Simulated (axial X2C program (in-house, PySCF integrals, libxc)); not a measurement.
**CoF⁺: EOM-IP-CCSD levels**

Wanted for CoF⁺: EOM-IP-CCSD levels, at the two-component level.

Program: an in-house X2C program for linear molecules on PySCF integrals. Level of theory: two-component X2C with atomic mean-field terms, Co dyall-cv3z, F dyall-av3z. These are calculated values, not measurements.

### Step 1. Input

Input file task.json:

```json
{"zs": [27, 9], "q": 1, "bas": ["dyall-cv3z", "dyall-av3z"], "r0": 1.75, "eom": "ip", "rq": 0, "thr": -2.0, "nmax": 95, "grid": [1, 0.96, 1.045, 0.92, 1.09, 1.15]}
```

Keys: zs atomic numbers; q charge; bas basis sets; r0 starting distance in Å; eom kind of EOM run; thr threshold in hartree for freezing inner shells (an s shell follows its p shell); nmax most natural virtual spinors; grid distances as factors.

Run with:

```bash
> python soeom.py task.json out
```

Nuclei are Gaussian, cores are contracted, and the Gaunt term is on.

### Step 2. EOM-IP-CCSD at 1.741 Å

Reference: the closed shell CoF; 16 electrons correlated, 88 virtual spinors; roots sought by Ω: 1/2: 4, 3/2: 3, 5/2: 1.

Output:

```text
two-component X2C + atomic mean field  HF
basis functions 162  fitting functions 872  grid points 5077
iter        total energy     max residual
   1      -1490.861735127     3.59e-01
   2      -1490.965425162     1.49e-02
   3      -1490.968720128     1.34e-02
   4      -1490.970550792     5.52e-03
   5      -1490.971251624     3.26e-03
   6      -1490.971726161     2.91e-03
   7      -1490.972196020     2.52e-03
   8      -1490.972385943     2.23e-03
   9      -1490.972473826     2.08e-03
  10      -1490.972593288     1.87e-03
  11      -1490.972894168     1.16e-03
  12      -1490.973072609     2.93e-04
  13      -1490.973074408     1.72e-04
  14      -1490.973077923     7.49e-05
  15      -1490.973078044     8.87e-06
  16      -1490.973078047     3.54e-06
  17      -1490.973078047     1.91e-06
converged
one-electron -2219.90840929  Coulomb 724.32488655  exact exchange -68.84693010  xc functional 0.00000000  nuclear repulsion 73.85988642  atomic mean-field constant -0.40251162
correlated 16  virtual 248  natural virtual 88  E(MP2) -0.638375136  MP2 remainder -0.062427869
iter   CCSD correlation   residual
   1     -0.528114890   1.97e-01
   2     -0.548880174   1.06e-01
   3     -0.559014035   6.11e-02
   4     -0.562192597   3.71e-02
   5     -0.564064299   2.22e-02
   6     -0.564787847   1.32e-02
   7     -0.565167414   9.84e-03
   8     -0.565558191   6.61e-03
   9     -0.565580194   4.45e-03
  10     -0.565747637   2.82e-03
  11     -0.565730697   1.90e-03
  12     -0.565781849   1.43e-03
  13     -0.565785274   1.18e-03
  14     -0.565799039   9.44e-04
  15     -0.565816137   6.63e-04
  16     -0.565821257   4.42e-04
  17     -0.565822284   2.60e-04
  18     -0.565826667   1.91e-04
  19     -0.565823454   1.51e-04
  20     -0.565826724   1.07e-04
  21     -0.565823129   7.75e-05
  22     -0.565821465   5.33e-05
  23     -0.565819869   3.59e-05
  24     -0.565818479   2.68e-05
  25     -0.565817585   2.13e-05
  26     -0.565817166   1.77e-05
  27     -0.565816421   1.46e-05
  28     -0.565816345   1.12e-05
  29     -0.565815823   8.07e-06
  30     -0.565815787   6.06e-06
  31     -0.565815702   4.66e-06
  32     -0.565815689   3.60e-06
(T) -0.025065378  T1 0.0386  D1 0.0905  max T2 0.159
EOM-IP-CCSD roots
2*Omega      energy/Eh   energy/eV  one-particle weight
    1       0.33969108      9.2435      0.882
    1       0.45032435     12.2539      0.795
    1       0.47661509     12.9694      0.036
    1       0.48761608     13.2687      0.395
    3       0.30285094      8.2410      0.885
    3       0.33349012      9.0747      0.870
    3       0.45996453     12.5163      0.875
    5       0.30850634      8.3949      0.873
```

T1 in the output is the amplitude norm over the root of the electron number; divide by √2 for the Lee–Taylor value.

```csv
Ω,vertical IE (eV),above lowest (cm⁻¹),spinor,weight
3/2,8.241,0,"92% Co dδ, 7% Co dπ",0.89
5/2,8.395,1240,100% Co dδ,0.87
3/2,9.075,6720,"76% Co dπ, 15% F pπ, 7% Co dδ",0.87
1/2,9.243,8090,"40% Co dσ, 35% Co dπ, 11% F pσ",0.88
1/2,12.254,32370,88% F pπ,0.80
3/2,12.516,34480,"85% F pπ, 14% Co dπ",0.88
```

It took 22 s on 1 thread of Arm Neoverse V1, shared host; peak memory 0.95 GiB.

### Step 3. EOM-IP-CCSD at 1.671 Å

```csv
Ω,vertical IE (eV),above lowest (cm⁻¹),spinor,weight
3/2,8.094,0,"90% Co dδ, 8% Co dπ",0.89
5/2,8.255,1300,100% Co dδ,0.87
3/2,8.868,6240,"75% Co dπ, 15% F pπ, 8% Co dδ",0.87
1/2,8.996,7280,"39% Co dσ, 36% Co dπ, 10% F pσ",0.88
```

It took 23 s on 1 thread of Arm Neoverse V1, shared host; peak memory 0.96 GiB.

### Step 4. EOM-IP-CCSD at 1.819 Å

```csv
Ω,vertical IE (eV),above lowest (cm⁻¹),spinor,weight
3/2,8.428,0,93% Co dδ,0.88
5/2,8.577,1200,100% Co dδ,0.87
3/2,9.313,7140,"75% Co dπ, 17% F pπ",0.87
1/2,9.508,8710,"40% Co dσ, 34% Co dπ, 12% F pσ",0.88
1/2,11.893,27950,88% F pπ,0.88
3/2,12.132,29880,"83% F pπ, 16% Co dπ",0.90
1/2,12.946,36440,"76% F pσ, 12% Co dσ",0.78
```

Wall time 21 s (1 thread of Arm Neoverse V1, shared host); peak memory 0.96 GiB.

### Step 5. EOM-IP-CCSD at 1.602 Å

```csv
Ω,vertical IE (eV),above lowest (cm⁻¹),spinor,weight
3/2,7.981,0,"88% Co dδ, 10% Co dπ",0.89
5/2,8.154,1390,100% Co dδ,0.87
3/2,8.683,5660,"72% Co dπ, 14% F pπ, 10% Co dδ",0.87
1/2,8.747,6170,"38% Co dσ, 36% Co dπ, 10% F pσ",0.89
```

It took 23 s on 1 thread of Arm Neoverse V1, shared host; peak memory 0.96 GiB.

### Step 6. EOM-IP-CCSD at 1.898 Å

```csv
Ω,vertical IE (eV),above lowest (cm⁻¹),spinor,weight
3/2,8.626,0,94% Co dδ,0.88
5/2,8.773,1190,100% Co dδ,0.87
3/2,9.543,7400,"74% Co dπ, 20% F pπ",0.87
1/2,9.749,9060,"39% Co dσ, 31% Co dπ, 15% F pσ",0.88
1/2,11.562,23680,87% F pπ,0.90
3/2,11.794,25560,"81% F pπ, 18% Co dπ",0.90
1/2,12.599,32050,"75% F pσ, 14% Co dσ",0.87
```

It took 25 s on 1 thread of Arm Neoverse V1, shared host; peak memory 0.97 GiB.

### Step 7. EOM-IP-CCSD at 2.002 Å

```csv
Ω,vertical IE (eV),above lowest (cm⁻¹),spinor,weight
3/2,8.896,0,94% Co dδ,0.88
5/2,9.043,1180,100% Co dδ,0.87
3/2,9.818,7440,"66% Co dπ, 28% F pπ",0.88
1/2,10.014,9010,"35% Co dσ, 26% Co dπ, 19% F pσ",0.89
1/2,11.167,18320,"83% F pπ, 9% F pσ",0.91
3/2,11.422,20370,"74% F pπ, 26% Co dπ",0.90
1/2,12.197,26620,"68% F pσ, 19% Co dσ, 8% Co dπ",0.88
```

Wall time 24 s (1 thread of Arm Neoverse V1, shared host); peak memory 0.97 GiB.

### Step 8. Curves of the states

Energies in eV from the lowest point of the lowest state; states are followed by energy order within each Ω.

```csv
R (Å),(1)Ω=3/2,(1)Ω=5/2,(2)Ω=3/2,(1)Ω=1/2
1.602,0.1561,0.3289,0.8573,0.9216
1.671,0.0000,0.1611,0.7739,0.9022
1.741,0.0353,0.1892,0.8691,1.0378
1.819,0.2284,0.3775,1.1135,1.3083
1.898,0.5278,0.6748,1.4455,1.6508
2.002,1.0297,1.1761,1.9517,2.1474
```

Constants where the minimum is well bracketed (masses 58.933 and 18.998 u):

```csv
state,Te (cm⁻¹),Re (Å),ωe (cm⁻¹)
(1)Ω=3/2,0,1.690,816
(1)Ω=5/2,1280,1.693,817
(2)Ω=3/2,6290,1.664,847
(1)Ω=1/2,7210,1.643,838
```

### Step 9. What came out

| quantity | value |
| --- | --- |
| lowest root at 1.741 Å | Ω = 3/2, 8.241 eV |
| next root led by one particle | Ω = 5/2, about 1240 cm⁻¹ higher |
| T1 of the reference | 0.027 |
| lowest state, Re and ωe | 1.690 Å, 816 cm⁻¹ |

In words: Removing an electron from the reference determinant of CoF costs 8.24 eV and empties a spinor of 92% Co dδ, 7% Co dπ. The closed-shell reference lies 1.59 eV above the lowest determinant found, so these energies count from an excited configuration. Errors of 0.1 to 0.3 eV are usual at this size, and roots led by higher excitations are left out, so the list is incomplete, and low states of that kind can be missing. T1 or the largest double amplitude of the reference is raised, which lowers the reliability. The bond is 0.085 Å shorter than in the closed-shell reference at CCSD (1.775 Å).
